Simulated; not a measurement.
This script for harmonic frequencies at the relaxed geometry of BF2GeH3, SMILES F[B](F)[GeH3] with the program, Python API holds a mistake.

`freq_bf2geh3.py`:
```python
'''Harmonic frequencies of BF2GeH3 at its relaxed geometry.'''

import warnings

import dft as az
from ase import Atoms
from ase.thermochemistry import IdealGasThermo
import numpy as np

warnings.simplefilter('ignore', az.DeckWarning)

system = (
    az.Crystal.molecule()
    .atom('F', (0.926, -2.0903, 0.4482))
    .atom('B', (-0.2037, -1.0873, 0.4004))
    .atom('F', (-1.5483, -1.4552, 0.8526))
    .atom('Ge', (0.2067, 0.7896, -0.3017))
    .atom('H', (1.6179, 0.904, -0.7458))
    .atom('H', (-0.178, 1.8263, 0.8151))
    .atom('H', (-0.7594, 1.045, -1.5144))
)

setup = (
    system.calculation()
    .basis(gaussian='def2-SVP')
    .functional('r2scan')
)
symbols = [site.symbol for site in system.cartesian_sites]
start = np.array([site.position_ang for site in system.cartesian_sites], dtype=float)
summary = setup.relax(force_tolerance=0.003, max_steps=30).run(threads=1).report
end = np.array(summary['positions_ang'])

print('bond        before    after (A)')
for i, j in [(0, 1), (1, 2), (1, 3), (3, 4), (3, 5), (3, 6)]:
    d0, d1 = (np.linalg.norm(xyz[i] - xyz[j]) for xyz in (start, end))
    print(f'{symbols[i]}{i}-{symbols[j]}{j}'.ljust(10), f'{d0:8.4f} {d1:8.4f}')
for i, j, k in [(0, 1, 2), (0, 1, 3), (2, 1, 3), (1, 3, 4), (1, 3, 5), (1, 3, 6), (4, 3, 5), (4, 3, 6)]:
    u, v = end[i] - end[j], end[k] - end[j]
    print(f'angle {symbols[i]}{i}-{symbols[j]}{j}-{symbols[k]}{k}: {np.degrees(np.arccos(np.clip(u @ v / np.linalg.norm(u) / np.linalg.norm(v), -1, 1))):.2f} deg')

# same settings at the minimum
minimum = az.Crystal.molecule()
for symbol, xyz in zip(symbols, end):
    minimum = minimum.atom(symbol, xyz.tolist())
vibrating = (
    minimum.calculation()
    .basis(gaussian='def2-SVP')
    .functional('r2scan')
    .phonons(temperatures=(298.15, 498.15, 100))
)
vib = vibrating.run(threads=1).report['vibrations']
sums = vib['harmonic_sums']
modes = [m['omega_inv_cm'] for m in sums['modes_at_gamma'] if m['rigid_motion'] == 'no']
print('frequencies (1/cm):', ' '.join(f'{w:.0f}' for w in modes))
print('imaginary modes:', sum(w < 0 for w in modes), ' zero-point energy:', round(sums['zero_point_energy_ev'], 4), 'eV')
# rigid rotor and ideal gas, symmetry number taken as one
gas = IdealGasThermo(vib_energies=[w / 8065.544 for w in modes if w > 0], geometry='linear' if len(modes) == 3 * len(symbols) - 5 else 'nonlinear',
                     atoms=Atoms(symbols, positions=end), symmetrynumber=1, spin=0.0)
print(f'H(298 K) - E = {gas.get_enthalpy(298.15, verbose=False):.4f} eV')
print(f'S(298 K, 1 bar) = {96485.33 * gas.get_entropy(298.15, 1e5, verbose=False):.1f} J/(mol K) with symmetry number 1')

# all hydrogen replaced by deuterium
heavier = vibrating.phonons(masses={'H': 2.014102}).run(threads=1).report()['vibrations']['harmonic_sums']
print('deuterated (1/cm):', ' '.join(f'{m["omega_inv_cm"]:.0f}' for m in heavier['modes_at_gamma'] if m['rigid_motion'] == 'no'))
print('zero-point energy falls by', round(sums['zero_point_energy_ev'] - heavier['zero_point_energy_ev'], 4), 'eV')
```

`python freq_bf2geh3.py` gives:
```text
bond        before    after (A)
F0-B1        1.5115   1.3218
B1-F2        1.4655   1.3227
B1-Ge3       2.0455   2.0697
Ge3-H4       1.4838   1.5333
Ge3-H5       1.5716   1.5362
Ge3-H6       1.5714   1.5360
angle F0-B1-F2: 116.63 deg
angle F0-B1-Ge3: 122.45 deg
angle F2-B1-Ge3: 120.91 deg
angle B1-Ge3-H4: 111.74 deg
angle B1-Ge3-H5: 109.90 deg
angle B1-Ge3-H6: 109.99 deg
angle H4-Ge3-H5: 108.83 deg
angle H4-Ge3-H6: 108.90 deg
frequencies (1/cm): 15 185 300 344 516 600 612 808 888 894 1234 1393 2152 2155 2171
imaginary modes: 0  zero-point energy: 0.8844 eV
H(298 K) - E = 1.0694 eV
S(298 K, 1 bar) = 338.9 J/(mol K) with symmetry number 1
Traceback (most recent call last):
  File "freq_bf2geh3.py", line 63, in <module>
    heavier = vibrating.phonons(masses={'H': 2.014102}).run(threads=1).report()['vibrations']['harmonic_sums']
              ~~~~~~~~~~~~~~~~~~~~~~~~~~~~~~~~~~~~~~~~~~~~~~~~~~~~~~~~~~~~~~~^^
TypeError: 'dict' object is not callable
```

Why does it end like this?

The fault: report is a dict, not a method. The cap on steps that the faulty run carried goes too. Mended:

```diff
--- before
+++ after
@@ -29,3 +29,3 @@
 start = np.array([site.position_ang for site in system.cartesian_sites], dtype=float)
-summary = setup.relax(force_tolerance=0.003, max_steps=30).run(threads=1).report
+summary = setup.relax(force_tolerance=0.003).run(threads=1).report
 end = np.array(summary['positions_ang'])
@@ -62,3 +62,3 @@
 # all hydrogen replaced by deuterium
-heavier = vibrating.phonons(masses={'H': 2.014102}).run(threads=1).report()['vibrations']['harmonic_sums']
+heavier = vibrating.phonons(masses={'H': 2.014102}).run(threads=1).report['vibrations']['harmonic_sums']
 print('deuterated (1/cm):', ' '.join(f'{m["omega_inv_cm"]:.0f}' for m in heavier['modes_at_gamma'] if m['rigid_motion'] == 'no'))
```

After the fix:

`python freq_bf2geh3.py` gives:
```text
bond        before    after (A)
F0-B1        1.5115   1.3218
B1-F2        1.4655   1.3227
B1-Ge3       2.0455   2.0697
Ge3-H4       1.4838   1.5333
Ge3-H5       1.5716   1.5362
Ge3-H6       1.5714   1.5360
angle F0-B1-F2: 116.63 deg
angle F0-B1-Ge3: 122.45 deg
angle F2-B1-Ge3: 120.91 deg
angle B1-Ge3-H4: 111.74 deg
angle B1-Ge3-H5: 109.90 deg
angle B1-Ge3-H6: 109.99 deg
angle H4-Ge3-H5: 108.83 deg
angle H4-Ge3-H6: 108.90 deg
frequencies (1/cm): 15 185 300 344 516 600 612 808 888 894 1234 1393 2152 2155 2171
imaginary modes: 0  zero-point energy: 0.8844 eV
H(298 K) - E = 1.0694 eV
S(298 K, 1 bar) = 338.9 J/(mol K) with symmetry number 1
deuterated (1/cm): 11 173 269 299 398 559 578 601 631 642 1233 1391 1527 1537 1548
zero-point energy falls by 0.1778 eV
```

Caveats:
- The frequencies are harmonic and unscaled, in a modest basis. The result belongs to the one conformer reached from this start, and soft torsions count as harmonic oscillators.
- The entropy takes a symmetry number of 1; a symmetric molecule's is lower by R ln(sigma).
- The whole script took 3.6 min on 1 thread of Arm Neoverse V2, with other jobs on the host, peak memory 0.26 GiB.

(Lines on the test bed's own set-up are left out of the output.)
